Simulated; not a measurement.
# Si4Ni3Pt: one candidate of a structure search

Aim: relax a trial structure of Si4Ni3Pt and see where it ends.

Method: DFT PBE, scalar-relativistic, plane waves, PAW.

**1. The system as given**

The structure is trigonal, space group R3 (No. 146). Conventional cell: a = 6.715 Å, b = 6.715 Å, c = 8.224 Å, α = 90.00°, β = 90.00°, γ = 120.00°. Si (site symmetry 1) has 5 Ni at 2.36 to 2.61 Å and 2 Pt at 2.55 to 2.61 Å as nearest neighbours. Si (site symmetry 3) has 1 Pt at 2.36 Å and 6 Ni at 2.55 to 2.61 Å as nearest neighbours. Around Ni (site symmetry 1) lie 7 Si at 2.36 to 2.61 Å. Pt (site symmetry 3) has 7 Si at 2.36 to 2.61 Å as nearest neighbours.

As a file:

```cif
data_structure
_symmetry_space_group_name_H-M 'P 1'
_symmetry_Int_Tables_number 1
_cell_length_a 4.7479
_cell_length_b 4.7479
_cell_length_c 4.7479
_cell_angle_alpha 90.000
_cell_angle_beta 90.000
_cell_angle_gamma 90.000
_cell_volume 107.03
loop_
_atom_site_label
_atom_site_type_symbol
_atom_site_fract_x
_atom_site_fract_y
_atom_site_fract_z
_atom_site_occupancy
Si1 Si 0.36010 0.86010 0.13990 1
Si2 Si 0.13990 0.36010 0.86010 1
Si3 Si 0.86010 0.13990 0.36010 1
Si4 Si 0.63990 0.63990 0.63990 1
Ni1 Ni 0.64700 0.14700 0.85300 1
Ni2 Ni 0.85300 0.64700 0.14700 1
Ni3 Ni 0.14700 0.85300 0.64700 1
Pt1 Pt 0.35300 0.35300 0.35300 1
```

The start is an ordering of an alloy on its end members' structure types: elements ordered on the sites of the SiNi type, Ni/Pt on Ni (R3, No. 146).

**2. The guess as it stands, on a coarse mesh**

input.yaml reads:

```yaml
crystal:
  lattice:
    - [3.35726564, 1.93831822, 2.74119591]
    - [-3.35726564, 1.93831822, 2.74119591]
    - [0.0, -3.87663644, 2.74119591]
  atoms:
    - { symbol: Si, position: [0.36009999, 0.86009999, 0.13990001] }
    - { symbol: Si, position: [0.13990001, 0.36009999, 0.86009999] }
    - { symbol: Si, position: [0.86009999, 0.13990001, 0.36009999] }
    - { symbol: Si, position: [0.63990001, 0.63990001, 0.63990001] }
    - { symbol: Ni, position: [0.64700001, 0.14700001, 0.85299999], spin: 2.0 }
    - { symbol: Ni, position: [0.85299999, 0.64700001, 0.14700001], spin: 2.0 }
    - { symbol: Ni, position: [0.14700001, 0.85299999, 0.64700001], spin: 2.0 }
    - { symbol: Pt, position: [0.35299999, 0.35299999, 0.35299999] }
basis:
  ecutwfc: 420
kpoints:
  mp_grid: { grid: [4, 4, 4] }
hamiltonian:
  xc: pbe
scf:
  occupations: { method: gaussian, width: 0.1 }
  lower_state_search: "off"
output:
  forces: true
  stress: true
  eigenvalues: true
  populations: true
magnetization:
  spin_polarized: true
```

Launch:

```
> dft run input.yaml --threads 4 --pin off --max-ram 8192MiB --backend cpu --events-out ev --progress --plain --runs-dir out
```

What it wrote, shortened:

```text
[...]
SCF converged after 16 iterations
Magnetization: -0.0000 μB (44.0000 up, 44.0000 down)
Absolute magnetization: 0.0000 μB (∫|ρ↑−ρ↓|, with the PAW one-centre terms)
Spin contamination: 0.0000 ħ² per cell (⟨S²⟩ above its minimum at these occupations)
[...]
Free energy (F): -32587.614133 eV
[...]
E sigma→0 (E₀):  -32587.599378 eV
Entropy (-TS):   -0.029511 eV (-3.689 meV/atom)
Fermi energy:    15.195148 eV
[...]
--- Forces (eV/Å), atoms counted from 1 ---
  atom   1  Si     0.08459285    -0.21564418    -0.67337368
  atom   2  Si     0.14445692     0.18108165    -0.67337368
  atom   3  Si    -0.22904976     0.03456254    -0.67337368
[...]
  atom   7  Ni     0.10244165    -0.36804723     0.16102515
  atom   8  Pt    -0.00000000    -0.00000000    -0.53864996
[...]
--- Stress (GPa, compression-positive) ---
       -9.935014      -0.000000      -0.000000
        0.000000      -9.935014       0.000000
       -0.000000       0.000000      -6.427098
  P = ⅓ Tr σ = -8.7657 GPa (-87.657 kbar)
--- Band table (eV; the first three rows and the last of 28) ---
[...]
--- Löwdin populations: 8 sites ---
  site symbol       q [e]    m [muB]
     0     Si      4.2433    -0.0000
     1     Si      4.2433    -0.0000
     2     Si      4.2433    -0.0000
     3     Si      4.2358     0.0000
     4     Ni     17.4753    -0.0000
     5     Ni     17.4753    -0.0000
     6     Ni     17.4753    -0.0000
     7     Pt     17.6277     0.0000
  spilling = 0.011145 (of n_electrons = 88.000000)
```

Run time: 7.8 s. Hardware: 4 threads of Intel Xeon at 2.70GHz, shared host; peak memory 0.54 GiB.

By site:

```tsv
atom	Löwdin electrons
Si1	4.24
Si2	4.24
Si3	4.24
Si4	4.24
Ni5	17.48
Ni6	17.48
Ni7	17.48
Pt8	17.63
```

The Löwdin counts miss 0.98 of the 88 electrons, which the atomic orbitals do not span, so they are no charges.

The probe gives pressure -8.8 GPa, largest force 2.08 eV/Å, gap on this mesh none (metal). A cheap, loose relaxation comes first.

**3. A loose first relaxation**

input.yaml, as its differences from that of step 2:

```diff
@@ -30 +30,6 @@
   spin_polarized: true
+relax:
+  adjacent_minimum: "off"
+  f_tol: 0.04
+  max_steps: 70
+  cell: { stress_tol: 0.4 }
```

Launch:

```
> dft run input.yaml --threads 4 --pin off --max-ram 8192MiB --backend cpu --events-out ev --progress --plain --runs-dir out
```

What it wrote:

```text
Warning: RAYON_NUM_THREADS=4 ignored (pool sized by the plan → 4); use --threads N
Engine: dft, x86_64-unknown-linux-gnu
Pseudopotentials: kind: paw
Pseudopotential: Si, paw, valence charge 4, recommended cutoff 420 eV (normal), Si.paw
Pseudopotential: Ni, paw, valence charge 18, recommended cutoff 420 eV (normal), Ni.paw
Pseudopotential: Pt, paw, valence charge 18, recommended cutoff 420 eV (normal), Pt.paw
Functional definition: PBE
  parameter kappa = 0.804
  parameter beta = 0.06672455060314922
  exchange = pbe_x(kappa = kappa, mu = beta*pi^2/3)
  correlation = pbe_c(beta = beta)
Crystal: 8 atoms, lattice volume = 107.029 Å³
Basis set: ecut = 420 eV, 2103 PW (Γ), exchange–correlation on 64×64×64 points (8 copies of the dense FFT grid, shifted against one another)
Bands: 57, of which v1, the nominal top of the filled ones, is band 44 counted from 1 (43 counted from 0)
Symmetry: 3 space group operations
Space group: R3 (ITA 146), of the structure as read, at distance tolerance 4.7e-5 Å
Magnetic group: BNS 146.10 (UNI 1240), of the structure as read, at distance tolerance 4.7e-5 Å
k-points: 14 of 64 (time reversal used)
Non-local potential: Si, projectors of the file, l = 0: 2, l = 1: 2, l = 2: 2
Non-local potential: Ni, projectors of the file, l = 0: 3, l = 1: 2, l = 2: 3, l = 3: 1
Non-local potential: Pt, projectors of the file, l = 0: 3, l = 1: 2, l = 2: 2, l = 3: 1
PAW form: soft (Blöchl's): semilocal exchange-correlation on the pseudo side does not see the compensation charge
PAW one-centre angular grid: Si, 110 points (default); XC on 64 Gauss nodes
PAW one-centre angular grid: Ni, 590 points (default); XC on 64 Gauss nodes
PAW one-centre angular grid: Pt, 590 points (default); XC on 64 Gauss nodes
Initial density: superposition of atomic densities (chi_scale 0.1, normalization cell)
Starting moments: Σ|m| = 6 μB on 3 of 8 sites
Initial wavefunctions: pseudopotential atomic-orbital guess
Functional: x = pbe(κ = 0.804, μ = 0.2195149727645171), c = pbe(β = 0.06672455060314922)
SCF iter   1: F=—  HF=-32591.090535 eV  |F-HF|=—  |Δ(HF+E_count)|=         —  Δρ=2.14e-1 (↑6.80e-2 ↓2.14e-1)  dr2=4.96e1  dr2_m=1.57e1  M=0.904 μB ∫|m|=1.227 μB  β_m=0.30  ethr=3.10e-3  ⟨swp⟩=7.4  Hψ=6189  notcnv=0  defer=4
preconditioner: auto → Resta (q_TF=auto, 2.641 Å⁻¹)  ε∞=11.3  [insulator: Δε(μ)=0.110 eV  Ē_g=8.353 eV  σ=0.100 eV  W_gap=0.54  n_scr=26 (ndim 8)  ℏωp=26.9 eV  f_vac=0.000  D(μ)=2.02/eV (n_scr^D=6)  ε∞_Penn≈11.3]
spin=Collinear: Resta preconditioning applied to the charge; magnetization (m = ρ↑ − ρ↓) channel mixes plain (no charge-response kernel on spin).
SCF iter   2: F=—  HF=-32587.286715 eV  |F-HF|=—  |Δ(HF+E_count)|=    3.80e0  Δρ=1.41e-1 (↑1.41e-1 ↓4.23e-2)  dr2=7.18e0  dr2_m=7.65e0  M=1.938 μB ∫|m|=2.791 μB  β_m=0.30  ethr=3.10e-3  ⟨swp⟩=3.0  Hψ=3515  notcnv=0  defer=164
preconditioner: auto → Kerker (q_TF=auto, 2.641 Å⁻¹)  [metal: Δε(μ)=0.004 eV  Ē_g=7.752 eV  σ=0.100 eV  W_gap=0.02  n_scr=26 (ndim 8)  ℏωp=26.9 eV  f_vac=0.000  D(μ)=4.97/eV (n_scr^D=32)]
spin=Collinear: Kerker preconditioning applied to the charge; magnetization (m = ρ↑ − ρ↓) channel mixes plain (no charge-response kernel on spin).
SCF iter   3: F=—  HF=-32586.313150 eV  |F-HF|=—  |Δ(HF+E_count)|=   9.74e-1  Δρ=1.29e-1 (↑9.28e-2 ↓1.29e-1)  dr2=2.87e0  dr2_m=1.19e1  M=1.194 μB ∫|m|=2.060 μB  β_m=0.30  ethr=3.10e-3  ⟨swp⟩=2.2  Hψ=3177  notcnv=0  defer=158
SCF iter   4: F=—  HF=-32586.723650 eV  |F-HF|=—  |Δ(HF+E_count)|=   4.10e-1  Δρ=8.91e-2 (↑7.81e-2 ↓8.91e-2)  dr2=6.86e-1  dr2_m=6.79e0  M=1.020 μB ∫|m|=1.846 μB  β_m=0.30  ethr=3.10e-3  ⟨swp⟩=1.9  Hψ=1964  notcnv=0  defer=170
Mixer restart at iter 4: flushing history
spin-set hold released at iteration 4 (the charge has settled, or the pull on large starting moments outlasts its swing): the magnetisation degrees of freedom join the quasi-Newton model from the next iteration; the mixer history was flushed
SCF iter   5: F=—  HF=-32587.059791 eV  |F-HF|=—  |Δ(HF+E_count)|=   3.36e-1  Δρ=6.52e-2 (↑6.52e-2 ↓6.43e-2)  dr2=2.79e-1  dr2_m=4.06e0  M=0.901 μB ∫|m|=1.606 μB  β_m=0.65  ethr=7.80e-4  ⟨swp⟩=1.5  Hψ=1625  notcnv=0  defer=170
SCF iter   6: F=—  HF=-32588.115919 eV  |F-HF|=—  |Δ(HF+E_count)|=    1.06e0  Δρ=5.20e-2 (↑2.52e-2 ↓5.20e-2)  dr2=4.56e0  dr2_m=1.80e-1  M=0.292 μB ∫|m|=0.488 μB  β_m=0.45  ethr=3.17e-4  ⟨swp⟩=2.6  Hψ=3236  notcnv=0  defer=170
SCF iter   7: F=—  HF=-32587.604426 eV  |F-HF|=—  |Δ(HF+E_count)|=   5.11e-1  Δρ=1.17e-2 (↑1.17e-2 ↓1.71e-3)  dr2=9.93e-2  dr2_m=3.59e-2  M=0.237 μB ∫|m|=0.409 μB  β_m=0.72  ethr=3.17e-4  ⟨swp⟩=2.7  Hψ=3198  notcnv=0  defer=164
SCF iter   8: F=—  HF=-32587.616082 eV  |F-HF|=—  |Δ(HF+E_count)|=   1.17e-2  Δρ=6.61e-3 (↑6.61e-3 ↓2.22e-3)  dr2=6.09e-2  dr2_m=5.76e-3  M=0.127 μB ∫|m|=0.204 μB  β_m=0.84  ethr=1.13e-4  ⟨swp⟩=1.4  Hψ=1683  notcnv=0  defer=164
SCF iter   9: F=—  HF=-32587.613849 eV  |F-HF|=—  |Δ(HF+E_count)|=   2.23e-3  Δρ=1.17e-3 (↑3.97e-4 ↓1.17e-3)  dr2=1.45e-3  dr2_m=2.45e-4  M=0.044 μB ∫|m|=0.060 μB  β_m=0.92  ethr=6.92e-5  ⟨swp⟩=1.5  Hψ=1710  notcnv=0  defer=164
SCF iter  10: F=—  HF=-32587.614086 eV  |F-HF|=—  |Δ(HF+E_count)|=   2.37e-4  Δρ=7.90e-4 (↑1.11e-4 ↓7.90e-4)  dr2=4.71e-4  dr2_m=1.44e-4  M=0.026 μB ∫|m|=0.034 μB  β_m=0.84  ethr=1.64e-6  ⟨swp⟩=2.2  Hψ=2054  notcnv=0  defer=164
SCF iter  11: F=—  HF=-32587.614087 eV  |F-HF|=—  |Δ(HF+E_count)|=   1.25e-6  Δρ=3.59e-4 (↑3.59e-4 ↓8.88e-5)  dr2=1.45e-4  dr2_m=2.40e-5  M=0.011 μB ∫|m|=0.014 μB  β_m=0.92  ethr=5.35e-7  ⟨swp⟩=2.0  Hψ=1928  notcnv=0  defer=164
SCF iter  12: F=—  HF=-32587.614095 eV  |F-HF|=—  |Δ(HF+E_count)|=   7.46e-6  Δρ=1.80e-4 (↑1.80e-4 ↓9.04e-5)  dr2=6.33e-5  dr2_m=2.89e-6  M=0.004 μB ∫|m|=0.005 μB  β_m=0.96  ethr=1.64e-7  ⟨swp⟩=1.1  Hψ=1430  notcnv=0  defer=164
SCF iter  13: F=—  HF=-32587.614133 eV  |F-HF|=—  |Δ(HF+E_count)|=   3.88e-5  Δρ=1.19e-5 (↑1.03e-5 ↓1.19e-5)  dr2=3.46e-7  dr2_m=1.32e-8  M=0.000 μB ∫|m|=0.000 μB  β_m=0.89  ethr=7.19e-8  ⟨swp⟩=1.3  Hψ=1519  notcnv=0  defer=164
iter 14 did not close the SCF: its close was put off for a magnetic moment that had not settled (scf_convergence_deferred on its scf_iter line)
SCF iter  14: F=-32587.614133 eV  HF=-32587.614133 eV  |F-HF|=1.93e-8  |Δ(HF+E_count)|=   1.73e-8  Δρ=4.21e-6 (↑4.21e-6 ↓1.70e-6)  dr2=3.12e-8  dr2_m=2.78e-9  M=-0.000 μB ∫|m|=0.000 μB  β_m=0.95  ethr=1.14e-10  ⟨swp⟩=10.8  Hψ=7487  notcnv=0
iter 15 did not close the SCF: its close was put off for a magnetic moment that had not settled (scf_convergence_deferred on its scf_iter line)
SCF iter  15: F=-32587.614133 eV  HF=-32587.614133 eV  |F-HF|=1.28e-9  |Δ(HF+E_count)|=   1.90e-9  Δρ=8.77e-7 (↑8.77e-7 ↓6.25e-7)  dr2=1.85e-9  dr2_m=2.48e-10  M=0.000 μB ∫|m|=0.000 μB  β_m=0.97  ethr=3.54e-11  ⟨swp⟩=2.0  Hψ=4211  notcnv=0
SCF iter  16: F=-32587.614133 eV  HF=-32587.614133 eV  |F-HF|=9.82e-11  |Δ(HF+E_count)|=  1.24e-10  Δρ=2.04e-7 (↑1.78e-7 ↓2.04e-7)  dr2=1.42e-10  dr2_m=1.38e-12  M=-0.000 μB ∫|m|=0.000 μB  ethr=2.10e-12  ⟨swp⟩=1.8  Hψ=3929  notcnv=0
WARN: the starting moments were not kept: the SCF closed with an absolute magnetisation of 2.0e-6 μB, where they sum to 6 μB in size (3 sites). That is at most 0.1 of that sum. Measured as dr2_m measures the in/out step, that magnetisation stands 2.3e-13 eV from none, at or under the dr2_threshold of 1.0e-7 eV: it is no larger than a step whose dr2_m would equal this threshold. The system may hold no moment; this SCF shows only that its start led to no more than that. To try another start: raise the starting moments (crystal.atoms[].spin, magnetization.per_species, magnetization.initial_magnetization, or on a non-collinear deck that types none of these the spinor_matrix: blocks that start its atoms; where the total moment is fixed, keep their sum and leave initial_magnetization as it is; typed ones take the place of any that the run laid by itself, positive ones on a crystal's lanthanoids without a Hubbard term where scf.initial_density.shell_occupations: [] is typed) or, if the notice of its spin-set hold's release reads "site moments contracting" or "site moments show no strong build", lengthen the hold (scf.mixing.spin_hold: { on: { confirm: 4 } }). Each may lead to a state that holds a moment. A second SCF, from the converged charge density, with the starting moments and any scf.initial_density.shell_occupations laid on it anew, would have followed, and was not run: the deck does not ask for one (magnetization.retry_lost_moments is false, the default). To let it run, set magnetization.retry_lost_moments: true and run the deck again, where that key's refused combinations let it; where memory then withholds it, that run's warning says so.
SCF 1 converged in 16 iterations: F = -32587.614133 eV  dr2 = 1.42e-10
relax step   1: F+E_penalty+E_count = -32587.61413343 eV  Δ(F+E_penalty+E_count) = +0.000e0 eV  max|allowed force component| = 2.076e0 eV/Å  Δτ_max = 0.0000 Å  P = -8.766 GPa  Ω = 107.029 Å³  (16 SCF iters, dr2 threshold 1.00e-7 eV, accepted)
[... 22 lines left out ...]
relax step   2: F+E_penalty+E_count = -32588.13007719 eV  Δ(F+E_penalty+E_count) = -5.159e-1 eV  max|allowed force component| = 1.114e0 eV/Å  Δτ_max = 0.1152 Å  P = -1.569 GPa  Ω = 100.824 Å³  energy of the carried Pulay correction = +1.825e-3 eV  (11 SCF iters, dr2 threshold 8.00e-7 eV, accepted)
[... 19 lines left out ...]
relax step   3: F+E_penalty+E_count = -32588.26027814 eV  Δ(F+E_penalty+E_count) = -1.302e-1 eV  max|allowed force component| = 1.941e-1 eV/Å  Δτ_max = 0.1303 Å  P = +1.803 GPa  Ω = 98.689 Å³  energy of the carried Pulay correction = +2.478e-3 eV  (10 SCF iters, dr2 threshold 8.00e-7 eV, accepted)
[... 19 lines left out ...]
relax step   4: F+E_penalty+E_count = -32588.27042687 eV  Δ(F+E_penalty+E_count) = -1.015e-2 eV  max|allowed force component| = 4.944e-2 eV/Å  Δτ_max = 0.0154 Å  P = -0.528 GPa  Ω = 99.955 Å³  energy of the carried Pulay correction = +2.089e-3 eV  (10 SCF iters, dr2 threshold 8.00e-7 eV, accepted)
[... 14 lines left out ...]
relax step   5: F+E_penalty+E_count = -32588.27357398 eV  Δ(F+E_penalty+E_count) = -3.147e-3 eV  max|allowed force component| = 3.221e-2 eV/Å  Δτ_max = 0.0203 Å  P = +0.080 GPa  Ω = 99.604 Å³  energy of the carried Pulay correction = +2.196e-3 eV  (8 SCF iters, dr2 threshold 8.00e-7 eV, accepted)
[... 13 lines left out ...]
relax step   6: F+E_penalty+E_count = -32588.27126556 eV  Δ(F+E_penalty+E_count) = +2.308e-3 eV  max|allowed force component| = 3.236e-2 eV/Å  Δτ_max = 0.0000 Å  P = +0.091 GPa  Ω = 99.604 Å³  stress off target by 2.39e-1 GPa  SCF on the basis re-selected at this cell (its energy is not comparable with the rows above)  (7 SCF iters)
basis re-selected at this cell: Δ(F+E_penalty+E_count) = +2.308e-3 eV, ΔP = +0.011 GPa vs the last step (what re-selecting the basis moved, of the pressure what is left beyond the Pulay correction that the steps carried, after the strain that the cell walked since its last selection, with what the two solves' SCF thresholds leave and, on support functions, any second-order correction that the steps lacked; it is no measure of the basis error at this ecutwfc). This SCF's stress stands 2.39e-1 GPa from its target on what of the cell is left free (relax.cell.stress_tol is 4.00e-1 GPa) and its largest allowed force component is 3.24e-2 eV/Å (relax.f_tol is 4.00e-2 eV/Å): within both
SCF converged after 7 iterations
Magnetization: 0.0000 μB (44.0000 up, 44.0000 down)
Absolute magnetization: 0.0000 μB (∫|ρ↑−ρ↓|, with the PAW one-centre terms)
Spin contamination: 0.0000 ħ² per cell (⟨S²⟩ above its minimum at these occupations)
Per-site moments (μB) at R_I (Å): [(7.019915117963463e-8, 0.9760550475266127), (7.01991508388441e-8, 0.976055047526613), (7.019915134528735e-8, 0.9760550475266128), (3.907889867972472e-8, 0.9940141090594797), (2.9987967164583227e-7, 0.976055047526613), (2.998796716654344e-7, 0.9760550475266128), (2.998796715201491e-7, 0.9760550475266127), (1.1029553640543148e-7, 1.0289680827134315)]
Free energy (F): -32588.271266 eV
Harris-Foulkes:  -32588.271266 eV  (|F-HF|=9.09e-11)
Internal energy: -32588.239877 eV  (E = F + TS)
E sigma→0 (E₀):  -32588.255571 eV
Entropy (-TS):   -0.031388 eV (-3.924 meV/atom)
Fermi energy:    16.737388 eV
--- Per-component energies (eV) ---
  E_band       = -1098.828357
  E_kinetic    = 1665.446483
  E_local      = -15265.111466  (includes V_loc(G=0)·N_el)
  E_nonlocal   = 2214.017554
  E_hartree    = 6504.419026
  E_xc         = -744.347458
  E_vxc        = -828.139375  (∫ρ·V_xc dr)
  E_paw        = -16404.102215  (= ΣΔE_a)
  E_vpaw       = -1893.880056  (= ΣTr[D̂ρ^β])
  E_aug_tail   = 0.001661  (compensation charges beyond the density's cutoff)
  E_ewald      = -10558.563464
  E_smearing   = -0.031388  (= −TS)
  E_closure    = -0.000000  (closes the sum)
  Σ components = -32588.271266   (vs F -32588.271266, Δ=0.00e0)
--- Forces (eV/Å), atoms counted from 1 ---
  atom   1  Si    -0.02605764     0.01280170     0.00010354
  atom   2  Si     0.00194222    -0.02896743     0.00010354
  atom   3  Si     0.02411542     0.01616573     0.00010354
  atom   4  Si     0.00000000     0.00000000     0.02076063
  atom   5  Ni    -0.01897444     0.02640755     0.00029815
  atom   6  Ni    -0.01338238    -0.02963612     0.00029815
  atom   7  Ni     0.03235683     0.00322858     0.00029815
  atom   8  Pt    -0.00000000    -0.00000000    -0.02196807
  max |Σ_I F_I| component: 2.38e-6 eV/Å
--- Stress (GPa, compression-positive) ---
        0.016875      -0.000000      -0.000000
        0.000000       0.016875      -0.000000
       -0.000000      -0.000000       0.239446
  P = ⅓ Tr σ = 0.0911 GPa (0.911 kbar)
--- Band table (eV; the first three rows and the last of 28) ---
  k-point 0 ↑: bands = ["-87.2650", "-87.2627", "-87.2627", "-83.2847", "-47.7661", "-47.7661", "-47.7543", "-47.6719", "-47.6719", "-47.6637", "-47.6229", "-47.6072", "-47.6072", "-37.6067", "-37.5065", "-37.5065", "2.7271", "7.4594", "7.4594", "8.0373", "10.0673", "10.0673", "10.3569", "10.4517", "11.1501", "11.1501", "12.0914", "12.0914", "12.7635", "12.9162", "12.9162", "13.1730", "13.4057", "13.4057", "13.5350", "14.3765", "14.3765", "14.4393", "14.4945", "14.4945", "15.1363", "15.1363", "15.1549", "17.3606", "17.3606", "17.7081", "18.2305", "18.2305", "18.4570", "19.0641", "19.0641", "19.7687", "20.9361", "20.9375", "20.9375", "22.9628", "23.6568"]
[... 3 lines left out ...]
--- Relaxed structure (5 steps of the walk, 5 accepted, 1 SCFs on fresh bases) ---
  F+E_penalty+E_count = -32588.27126556 eV   max|allowed force component| = 3.236e-2 eV/Å   (the final SCF, on the basis selected at the relaxed cell)
  cell:  # Å, volume = 99.6044 Å³
    - [3.2738869841345535, 1.8901795315864967, 2.6826292398775733]
    - [-3.2738869841345535, 1.8901795315864967, 2.6826292398775733]
    - [-1.5961187547929138e-18, -3.7803590631729933, 2.6826292398775733]
  atoms:
    - { symbol: Si, position: [0.3453586018724731, 0.842565401280317, 0.13208353895726266] }
    - { symbol: Si, position: [0.13208353895726277, 0.345358601872473, 0.8425654012803169] }
    - { symbol: Si, position: [0.8425654012803168, 0.13208353895726282, 0.345358601872473] }
    - { symbol: Si, position: [0.6677709460770676, 0.6677709460770676, 0.6677709460770676] }
    - { symbol: Ni, position: [0.6590191318028911, 0.15475466447004688, 0.8483824803787638] }
    - { symbol: Ni, position: [0.8483824803787638, 0.6590191318028913, 0.15475466447004677] }
    - { symbol: Ni, position: [0.15475466447004693, 0.8483824803787637, 0.6590191318028912] }
    - { symbol: Pt, position: [0.35006523516117893, 0.35006523516117893, 0.35006523516117893] }
--- Löwdin populations: 8 sites ---
  site symbol       q [e]    m [muB]
     0     Si      4.2315     0.0000
     1     Si      4.2315     0.0000
     2     Si      4.2315     0.0000
     3     Si      4.2364     0.0000
     4     Ni     17.4794     0.0000
     5     Ni     17.4794     0.0000
     6     Ni     17.4794     0.0000
     7     Pt     17.6191     0.0000
  spilling = 0.011498 (of n_electrons = 88.000000)
```

It took 43 s on 4 threads of Intel Xeon at 2.70GHz, shared host; peak memory 0.58 GiB.

The steps of the relaxation:

```csv
step,energy from step 1 (eV/cell),largest force component (eV/Å),pressure (GPa),volume (Å³)
1,0.0000,2.0757,-8.77,107.03
2,-0.5159,1.1141,-1.57,100.82
3,-0.6461,0.1941,1.80,98.69
4,-0.6563,0.0494,-0.53,99.96
5,-0.6594,0.0322,0.08,99.60
6,-0.6571,0.0324,0.09,99.60
```

Step 1 is the start. Step 6 repeats the geometry before it on a plane-wave basis chosen anew for that cell, so its energy need not be comparable with the rows above.

Lengths and angles in the start's conventional setting:

|  | before | after | change |
| --- | --- | --- | --- |
| a (Å) | 6.715 | 6.548 | -2.5 % |
| b (Å) | 6.715 | 6.548 | -2.5 % |
| c (Å) | 8.224 | 8.048 | -2.1 % |
| volume (Å³/atom) | 13.38 | 12.45 | -6.9 % |
| shortest distance (Å) | 2.359 | 2.366 | +0.3 % |
| space group (0.01 Å) | R3 | R3 | same |

Forces and stress were held to the start's 3 operations: a distortion of lower symmetry was not tested.

Per atom:

```tsv
atom	Löwdin electrons
Si1	4.23
Si2	4.23
Si3	4.23
Si4	4.24
Ni5	17.48
Ni6	17.48
Ni7	17.48
Pt8	17.62
```

The Löwdin counts miss 1.01 of the 88 electrons, which the atomic orbitals do not span, so they are no charges.

(Continued in part 2 of 3.)
